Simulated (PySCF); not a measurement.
# CH5Ge (SMILES [CH2][GeH3]), step by step, part 2 of 4

PySCF 2.14.0. The steps go on from the part before.

## Step 4: The intrinsic reaction coordinate at UHF-D3(BJ)/LANL08 (density fitting, core potential, path step 0.1 bohr*amu^0.5) (run 3)

Contents of run.py:

```python
import numpy
from pyscf import gto
from pyscf import df
from pyscf.hessian import thermo

mol = gto.M(
    atom='''
C     -0.270735    -1.151057     0.159346
Ge     0.214114     0.703316    -0.032401
H     -1.288478    -1.429824     0.359199
H      0.397847    -1.925393    -0.167600
H     -0.436176    -0.303096    -1.168092
H     -0.644222     1.641670     0.788773
H      1.704543     0.952777     0.057065
''',
    spin=1,
    basis={'default': 'lanl08', 'C': '6-311g**', 'H': '6-311g**'},
    verbose=3,
    max_memory=1860,
    ecp={'Ge': 'lanl08'},
)

mf = mol.UHF()
mf = mf.density_fit(auxbasis=df.aug_etb(mol, beta=2.0))
mf.disp = 'd3bj'
mf = mf.newton()
mf.kernel()
modes = thermo.harmonic_analysis(mol, mf.Hessian().kernel())
print('lowest modes (1/cm)', numpy.round(modes['freq_wavenumber'][:3], 1))
w = numpy.sqrt(mol.atom_mass_list(isotope_avg=True))[:, None]
mode = modes['norm_mode'][0] * w
mode /= numpy.linalg.norm(mode)
scanner = mf.nuc_grad_method().as_scanner()
x_ts, e_ts, ds = mol.atom_coords() * w, mf.e_tot, 0.1  # mass-weighted, bohr amu^1/2
path = []
for sign in (1, -1):
    x, e_old = x_ts + sign * ds * mode, e_ts
    for k in range(1, 13):
        e, g = scanner(mol.set_geom_(x / w, unit='bohr', inplace=False))
        if e > e_old:
            break
        path.append((sign * k * ds, e, x / w, g))
        d1 = -g / w / numpy.linalg.norm(g / w)
        g2 = scanner(mol.set_geom_((x + 0.5 * ds * d1) / w, unit='bohr', inplace=False))[1] / w  # midpoint rule
        x, e_old = x - ds * g2 / numpy.linalg.norm(g2), e
path.sort(key=lambda p: p[0])
print('s (bohr amu^1/2)   E - E(TS) (kcal/mol)')
for s, e, x, g in path:
    print('%7.2f %10.3f' % (s, (e - e_ts) * 627.5095))
for s, e, x, g in (path[0], path[-1]):
    print('end at s = %.2f' % s)
    print(mol.set_geom_(x, unit='bohr', inplace=False).tostring())
```

The run is started by

```console
OMP_NUM_THREADS=1 python run.py
```

The log of the run:

```text
converged SCF energy = -44.3176797340683  <S^2> = 0.84837664  2S+1 = 2.0960693

WARN: DFTD3 does not support analytical Hessian, using finite difference

WARN: Mole.unit (angstrom) is changed to Bohr

lowest modes (1/cm) [  0. +2032.1j 339.6   +0.j  535.    +0.j ]

WARN: Mole.unit (angstrom) is changed to bohr

converged SCF energy = -44.3184458226237  <S^2> = 0.84845194  2S+1 = 2.0961412
--------------- SecondOrderDFUHF_Scanner gradients ---------------
         x                y                z
0 C     0.0022944776    -0.0060316957     0.0130501635
1 Ge    -0.0032918498    -0.0080648788    -0.0029999108
2 H    -0.0002802432     0.0000316546    -0.0008037363
3 H    -0.0002061068    -0.0000021729    -0.0008204601
4 H     0.0018849186     0.0130255425    -0.0061660012
5 H    -0.0000349633     0.0004656751    -0.0011855234
6 H    -0.0003662331     0.0005758753    -0.0010745317
----------------------------------------------

WARN: Mole.unit (angstrom) is changed to bohr

converged SCF energy = -44.3193904246265  <S^2> = 0.84385251  2S+1 = 2.0917481
--------------- SecondOrderDFUHF_Scanner gradients ---------------
         x                y                z
0 C     0.0034518127    -0.0089543347     0.0194489786
1 Ge    -0.0048217004    -0.0116332939    -0.0045391788
2 H    -0.0004699626     0.0000348437    -0.0012747096
3 H    -0.0003358836    -0.0000044653    -0.0013100619
4 H     0.0027848338     0.0191205873    -0.0090337801
5 H    -0.0000691773     0.0006441920    -0.0017205355
6 H    -0.0005399227     0.0007924709    -0.0015707127
----------------------------------------------

WARN: Mole.unit (angstrom) is changed to bohr

converged SCF energy = -44.320679911301  <S^2> = 0.83670202  2S+1 = 2.0849
--------------- SecondOrderDFUHF_Scanner gradients ---------------
         x                y                z
0 C     0.0045099915    -0.0117076348     0.0255281266
1 Ge    -0.0062592093    -0.0148355981    -0.0061126236
2 H    -0.0006015321     0.0000567486    -0.0018074773
3 H    -0.0004947908     0.0000073734    -0.0018377342
4 H     0.0036572052     0.0247521375    -0.0115469738
5 H    -0.0001099272     0.0007714784    -0.0022045568
6 H    -0.0007017371     0.0009554949    -0.0020187609
----------------------------------------------

WARN: Mole.unit (angstrom) is changed to bohr

converged SCF energy = -44.3222825120637  <S^2> = 0.82766769  2S+1 = 2.0762155
--------------- SecondOrderDFUHF_Scanner gradients ---------------
         x                y                z
0 C     0.0055741808    -0.0141801645     0.0312050635
1 Ge    -0.0075837809    -0.0176467391    -0.0077033269
2 H    -0.0008030679     0.0000659675    -0.0023806803
3 H    -0.0006667473     0.0000194673    -0.0024193054
4 H     0.0044954359     0.0298377375    -0.0136576418
5 H    -0.0001616601     0.0008458118    -0.0026292328
6 H    -0.0008543603     0.0010579195    -0.0024148764
----------------------------------------------

WARN: Mole.unit (angstrom) is changed to bohr

converged SCF energy = -44.3241671246717  <S^2> = 0.81755985  2S+1 = 2.0664558
--------------- SecondOrderDFUHF_Scanner gradients ---------------
         x                y                z
0 C     0.0065761322    -0.0164647747     0.0366004805
1 Ge    -0.0087880220    -0.0200547458    -0.0092849132
2 H    -0.0009849980     0.0000846910    -0.0029991080
3 H    -0.0008511231     0.0000326135    -0.0030385694
4 H     0.0052575089     0.0344217084    -0.0155383294
5 H    -0.0002258679     0.0008750307    -0.0029860546
6 H    -0.0009836301     0.0011054769    -0.0027535059
----------------------------------------------

WARN: Mole.unit (angstrom) is changed to bohr

converged SCF energy = -44.3263118585778  <S^2> = 0.80706728  2S+1 = 2.0562755
--------------- SecondOrderDFUHF_Scanner gradients ---------------
         x                y                z
0 C     0.0076177624    -0.0186933539     0.0420052774
1 Ge    -0.0098785833    -0.0220754956    -0.0108693617
2 H    -0.0012132336     0.0000964318    -0.0036523176
3 H    -0.0010392194     0.0000384144    -0.0037042399
4 H     0.0059084306     0.0386819967    -0.0174701669
5 H    -0.0002986992     0.0008554091    -0.0032760992
6 H    -0.0010964575     0.0010965974    -0.0030330921
----------------------------------------------

WARN: Mole.unit (angstrom) is changed to bohr

converged SCF energy = -44.3287119798883  <S^2> = 0.79694307  2S+1 = 2.0464047
--------------- SecondOrderDFUHF_Scanner gradients ---------------
         x                y                z
0 C     0.0087090408    -0.0210350433     0.0477100507
1 Ge    -0.0108567991    -0.0237314606    -0.0124368899
2 H    -0.0014485184     0.0001052934    -0.0043254630
3 H    -0.0012268834     0.0000324898    -0.0043929108
4 H     0.0063864968     0.0427858121    -0.0198068657
5 H    -0.0003796501     0.0008002868    -0.0034956558
6 H    -0.0011836866     0.0010426219    -0.0032522655
----------------------------------------------

WARN: Mole.unit (angstrom) is changed to bohr

converged SCF energy = -44.3313685340564  <S^2> = 0.78771531  2S+1 = 2.0373663
--------------- SecondOrderDFUHF_Scanner gradients ---------------
         x                y                z
0 C     0.0098830432    -0.0233970702     0.0536800681
1 Ge    -0.0117247348    -0.0250509116    -0.0139691170
2 H    -0.0017243553     0.0001080214    -0.0050215471
3 H    -0.0014057548     0.0000094332    -0.0051195617
4 H     0.0066866955     0.0466739667    -0.0225096684
5 H    -0.0004678520     0.0007110992    -0.0036472436
6 H    -0.0012470418     0.0009454613    -0.0034129303
----------------------------------------------

WARN: Mole.unit (angstrom) is changed to bohr

converged SCF energy = -44.3342730683383  <S^2> = 0.77971774  2S+1 = 2.0295002
[... 13 lines left out ...]
converged SCF energy = -44.3373887214987  <S^2> = 0.77316814  2S+1 = 2.0230355
[... 13 lines left out ...]
converged SCF energy = -44.3406634112013  <S^2> = 0.76798313  2S+1 = 2.017903
[... 13 lines left out ...]
converged SCF energy = -44.3440363708991  <S^2> = 0.76401102  2S+1 = 2.0139623
[... 13 lines left out ...]
converged SCF energy = -44.3474545780139  <S^2> = 0.76104104  2S+1 = 2.0110107
[... 13 lines left out ...]
converged SCF energy = -44.3508690072542  <S^2> = 0.75884548  2S+1 = 2.008826
[... 13 lines left out ...]
converged SCF energy = -44.3542457079861  <S^2> = 0.75725756  2S+1 = 2.0072444
[... 13 lines left out ...]
converged SCF energy = -44.3575486236147  <S^2> = 0.75610686  2S+1 = 2.0060976
[... 13 lines left out ...]
converged SCF energy = -44.3607645942811  <S^2> = 0.7552956  2S+1 = 2.0052886
[... 13 lines left out ...]
converged SCF energy = -44.3638668913564  <S^2> = 0.75471512  2S+1 = 2.0047096
[... 13 lines left out ...]
converged SCF energy = -44.3668623704993  <S^2> = 0.75431743  2S+1 = 2.0043128
[... 13 lines left out ...]
converged SCF energy = -44.3697293024693  <S^2> = 0.75403574  2S+1 = 2.0040317
[... 13 lines left out ...]
converged SCF energy = -44.3724864732349  <S^2> = 0.75385027  2S+1 = 2.0038466
[... 13 lines left out ...]
converged SCF energy = -44.3751151105826  <S^2> = 0.75372052  2S+1 = 2.0037171
[... 13 lines left out ...]
converged SCF energy = -44.3776372473804  <S^2> = 0.75364081  2S+1 = 2.0036375
[... 13 lines left out ...]
converged SCF energy = -44.380042106918  <S^2> = 0.75358708  2S+1 = 2.0035839
[... 13 lines left out ...]
converged SCF energy = -44.3184631356289  <S^2> = 0.83627408  2S+1 = 2.0844895
[... 13 lines left out ...]
converged SCF energy = -44.3194187063379  <S^2> = 0.82683715  2S+1 = 2.0754153
[... 13 lines left out ...]
converged SCF energy = -44.3207213983032  <S^2> = 0.81628379  2S+1 = 2.0652204
[... 13 lines left out ...]
converged SCF energy = -44.3223374192894  <S^2> = 0.80575126  2S+1 = 2.0549951
[... 13 lines left out ...]
converged SCF energy = -44.324225289452  <S^2> = 0.79606083  2S+1 = 2.0455423
[... 13 lines left out ...]
converged SCF energy = -44.3263384619722  <S^2> = 0.78784645  2S+1 = 2.037495
[... 13 lines left out ...]
converged SCF energy = -44.3286294709731  <S^2> = 0.78133046  2S+1 = 2.0310888
[... 13 lines left out ...]
converged SCF energy = -44.3310531677422  <S^2> = 0.77644279  2S+1 = 2.0262703
[... 13 lines left out ...]
converged SCF energy = -44.3335694269233  <S^2> = 0.77294189  2S+1 = 2.0228118
[... 13 lines left out ...]
converged SCF energy = -44.3361439258804  <S^2> = 0.77052709  2S+1 = 2.0204228
[... 13 lines left out ...]
converged SCF energy = -44.338748503729  <S^2> = 0.76891399  2S+1 = 2.0188254
[... 13 lines left out ...]
converged SCF energy = -44.3413601948951  <S^2> = 0.76787202  2S+1 = 2.0177929
[... 13 lines left out ...]
converged SCF energy = -44.3439608827327  <S^2> = 0.76722056  2S+1 = 2.0171471
[... 13 lines left out ...]
converged SCF energy = -44.3465358990658  <S^2> = 0.76682915  2S+1 = 2.0167589
[... 13 lines left out ...]
converged SCF energy = -44.3490740156254  <S^2> = 0.76660413  2S+1 = 2.0165358
[... 4 lines left out ...]
2 H     0.0003615332     0.0004103615     0.0012081643
3 H     0.0005904601     0.0003389733     0.0011360000
4 H    -0.0070192559    -0.0440083882     0.0190074334
5 H    -0.0005323745    -0.0026890876     0.0032861138
6 H     0.0007640723    -0.0030556929     0.0029059069
----------------------------------------------

WARN: Mole.unit (angstrom) is changed to bohr

converged SCF energy = -44.3515659169101  <S^2> = 0.7664831  2S+1 = 2.0164157
--------------- SecondOrderDFUHF_Scanner gradients ---------------
         x                y                z
0 C    -0.0082535372     0.0117967545    -0.0375384451
1 Ge     0.0142070459     0.0363274811     0.0112017313
2 H     0.0003027079     0.0004491314     0.0011518895
3 H     0.0006203805     0.0003518821     0.0010520003
4 H    -0.0070001653    -0.0432554894     0.0183584691
5 H    -0.0005954019    -0.0026488612     0.0030803498
6 H     0.0007189701    -0.0030208986     0.0026940051
----------------------------------------------

WARN: Mole.unit (angstrom) is changed to bohr

converged SCF energy = -44.3540048497273  <S^2> = 0.76642105  2S+1 = 2.0163542
--------------- SecondOrderDFUHF_Scanner gradients ---------------
         x                y                z
0 C    -0.0081805368     0.0110378610    -0.0365905306
1 Ge     0.0142268779     0.0360599605     0.0115194218
2 H     0.0002500179     0.0004805257     0.0010856587
3 H     0.0006373099     0.0003629044     0.0009639985
4 H    -0.0069562157    -0.0423879174     0.0176811329
5 H    -0.0006607910    -0.0025862021     0.0028682584
6 H     0.0006833378    -0.0029671321     0.0024720603
----------------------------------------------

WARN: Mole.unit (angstrom) is changed to bohr

converged SCF energy = -44.3563848310877  <S^2> = 0.76639146  2S+1 = 2.0163248
--------------- SecondOrderDFUHF_Scanner gradients ---------------
         x                y                z
0 C    -0.0080893487     0.0102536600    -0.0355608375
1 Ge     0.0142521969     0.0357357677     0.0119081321
2 H     0.0001883580     0.0005115083     0.0010148115
3 H     0.0006577237     0.0003699164     0.0008675171
4 H    -0.0069268078    -0.0414517675     0.0168925364
5 H    -0.0007227026    -0.0025161756     0.0026403187
6 H     0.0006405804    -0.0029029092     0.0022375217
----------------------------------------------

WARN: Mole.unit (angstrom) is changed to bohr

converged SCF energy = -44.3587020324286  <S^2> = 0.76637283  2S+1 = 2.0163064
--------------- SecondOrderDFUHF_Scanner gradients ---------------
         x                y                z
0 C    -0.0079766845     0.0094857215    -0.0344772856
1 Ge     0.0142234655     0.0352861553     0.0122419448
2 H     0.0001366744     0.0005354162     0.0009346774
3 H     0.0006629309     0.0003771833     0.0007696068
4 H    -0.0068680790    -0.0404353454     0.0161222610
5 H    -0.0007851064    -0.0024269129     0.0024105815
6 H     0.0006067993    -0.0028222180     0.0019982141
----------------------------------------------

WARN: Mole.unit (angstrom) is changed to bohr

converged SCF energy = -44.36095254676  <S^2> = 0.76635686  2S+1 = 2.0162905
--------------- SecondOrderDFUHF_Scanner gradients ---------------
         x                y                z
0 C    -0.0078504315     0.0087090980    -0.0333421865
1 Ge     0.0142094411     0.0348003247     0.0126570313
2 H     0.0000755764     0.0005578046     0.0008509583
3 H     0.0006719500     0.0003790807     0.0006639954
4 H    -0.0068301858    -0.0393821457     0.0152504959
5 H    -0.0008436169    -0.0023315484     0.0021693389
6 H     0.0005672666    -0.0027326139     0.0017503667
----------------------------------------------

WARN: Mole.unit (angstrom) is changed to bohr

converged SCF energy = -44.3631345151406  <S^2> = 0.7663324  2S+1 = 2.0162662
--------------- SecondOrderDFUHF_Scanner gradients ---------------
         x                y                z
0 C    -0.0077073412     0.0079611488    -0.0321799454
1 Ge     0.0141377345     0.0342003422     0.0129949394
2 H     0.0000273327     0.0005739040     0.0007587573
3 H     0.0006645561     0.0003832507     0.0005590420
4 H    -0.0067569767    -0.0382699218     0.0144362779
5 H    -0.0009008774    -0.0022199873     0.0019292870
6 H     0.0005355721    -0.0026287366     0.0015016418
----------------------------------------------

WARN: Mole.unit (angstrom) is changed to bohr

converged SCF energy = -44.3652453449058  <S^2> = 0.76630024  2S+1 = 2.0162344
--------------- SecondOrderDFUHF_Scanner gradients ---------------
         x                y                z
0 C    -0.0075537046     0.0072152642    -0.0309859422
1 Ge     0.0140871343     0.0335772990     0.0134222187
2 H    -0.0000307196     0.0005876120     0.0006638751
3 H     0.0006613045     0.0003809533     0.0004470580
4 H    -0.0067091905    -0.0371408706     0.0135246502
5 H    -0.0009540003    -0.0021032008     0.0016808691
6 H     0.0004991761    -0.0025170571     0.0012472711
----------------------------------------------

WARN: Mole.unit (angstrom) is changed to bohr

converged SCF energy = -44.3672845546286  <S^2> = 0.76625187  2S+1 = 2.0161864
--------------- SecondOrderDFUHF_Scanner gradients ---------------
         x                y                z
0 C    -0.0073867381     0.0065055272    -0.0297831606
1 Ge     0.0139742982     0.0328491969     0.0137491401
2 H    -0.0000741125     0.0005961087     0.0005614730
3 H     0.0006414181     0.0003826183     0.0003373306
4 H    -0.0066198138    -0.0359669961     0.0127040610
5 H    -0.0010043093    -0.0019732133     0.0014359292
6 H     0.0004692574    -0.0023932419     0.0009952266
----------------------------------------------

WARN: Mole.unit (angstrom) is changed to bohr

converged SCF energy = -44.3692504017464  <S^2> = 0.7661957  2S+1 = 2.0161306
--------------- SecondOrderDFUHF_Scanner gradients ---------------
         x                y                z
0 C    -0.0072112571     0.0058049203    -0.0285617305
1 Ge     0.0138871867     0.0321064603     0.0141722854
2 H    -0.0001273319     0.0006015868     0.0004573356
3 H     0.0006258821     0.0003771148     0.0002214428
4 H    -0.0065596345    -0.0347889165     0.0117858460
5 H    -0.0010503192    -0.0018386721     0.0011850573
6 H     0.0004354738    -0.0022624936     0.0007397635
----------------------------------------------
s (bohr amu^1/2)   E - E(TS) (kcal/mol)
  -1.20    -31.127
  -1.10    -28.523
  -1.00    -25.742
[... 20 lines of this table left out ...]
   1.20    -37.624
end at s = -1.20

WARN: Mole.unit (angstrom) is changed to bohr

C          -0.26233416       -1.16595039        0.20026869
Ge          0.21177012        0.69733056       -0.03425317
H          -1.29438938       -1.43323805        0.34227579
H           0.39130992       -1.92856078       -0.18433321
H          -0.34873121        0.24633662       -1.40612236
H          -0.63938976        1.67238121        0.74522247
H           1.69349748        0.98795224        0.01813614
end at s = 1.20

WARN: Mole.unit (angstrom) is changed to bohr

C          -0.28174115       -1.13146884        0.10566810
Ge          0.21615915        0.70750783       -0.02979703
H          -1.26006985       -1.43058543        0.44151897
H           0.42133837       -1.92467755       -0.08377324
H          -0.52499271       -0.82878498       -0.95782627
H          -0.63575473        1.63740602        0.82709936
H           1.71677864        0.94733350        0.09430908
```

Wall time 97 s (1 thread of Arm Neoverse V2, shared host); peak memory 0.31 GiB.

Step by step:

| step | energy from the first frame kept (eV) | largest force (eV/Å) |
| --- | --- | --- |
| 0 | 0.0000 | 1.9908 |
| 1 | 0.1129 | 2.1318 |
| 2 | 0.2335 | 2.2661 |
| 3 | 0.3614 | 2.3886 |
| 4 | 0.4955 | 2.4913 |
| 5 | 0.6347 | 2.5619 |
| 6 | 0.7765 | 2.5811 |
| 7 | 0.9174 | 2.5188 |
| 8 | 1.0519 | 2.3331 |
| 9 | 1.1717 | 1.9801 |
| 10 | 1.2670 | 1.4435 |
| 11 | 1.3285 | 0.7605 |
| 12 | 1.3290 | 0.7486 |
| 13 | 1.2682 | 1.4627 |
| 14 | 1.1733 | 2.0913 |
| 15 | 1.0496 | 2.7184 |
| 16 | 0.8983 | 3.3716 |
| 17 | 0.7244 | 3.8475 |
| 18 | 0.5396 | 4.0658 |
| 19 | 0.3548 | 4.0731 |
| 20 | 0.1774 | 3.9249 |
| 21 | 0.0115 | 3.6794 |
| 22 | -0.1416 | 3.4022 |
| 23 | -0.2817 | 3.1445 |

## Step 5: A single-point energy at UHF-D3(BJ)/LANL08 (density fitting, core potential) (run 4)

Contents of input.py:

```python
from pyscf import gto
from pyscf import df

mol = gto.M(
    atom='''
C     -0.235900    -1.139500     0.109200
Ge     0.174700     0.724600    -0.092900
H     -1.173800    -1.561300    -0.234100
H      0.439600    -1.826300     0.606600
H     -0.432200     1.260700    -1.400600
H     -0.409600     1.545200     1.075500
H      1.698500     0.928700    -0.109300
''',
    basis={'default': 'lanl08', 'C': '6-311g**', 'H': '6-311g**'},
    spin=1,
    ecp={'Ge': 'lanl08'},
    verbose=3,
    max_memory=1860,
    charge=0,
)

hf = mol.UHF()
hf = hf.density_fit(auxbasis=df.aug_etb(mol, beta=2.0))
hf.disp = 'd3bj'
hf = hf.newton()
hf.kernel()

e_tot = hf.e_tot
print('E(%s) = %.9f' % ('HF', e_tot))
```

The run is started by

```console
OMP_NUM_THREADS=1 python input.py
```

The log of the run:

```text
converged SCF energy = -44.399938355063  <S^2> = 0.76306527  2S+1 = 2.0130229
E(HF) = -44.399938355
```

Wall time 1.9 s (1 thread of Arm Neoverse V2, shared host); peak memory 0.14 GiB.

[end of part 2 of 4]
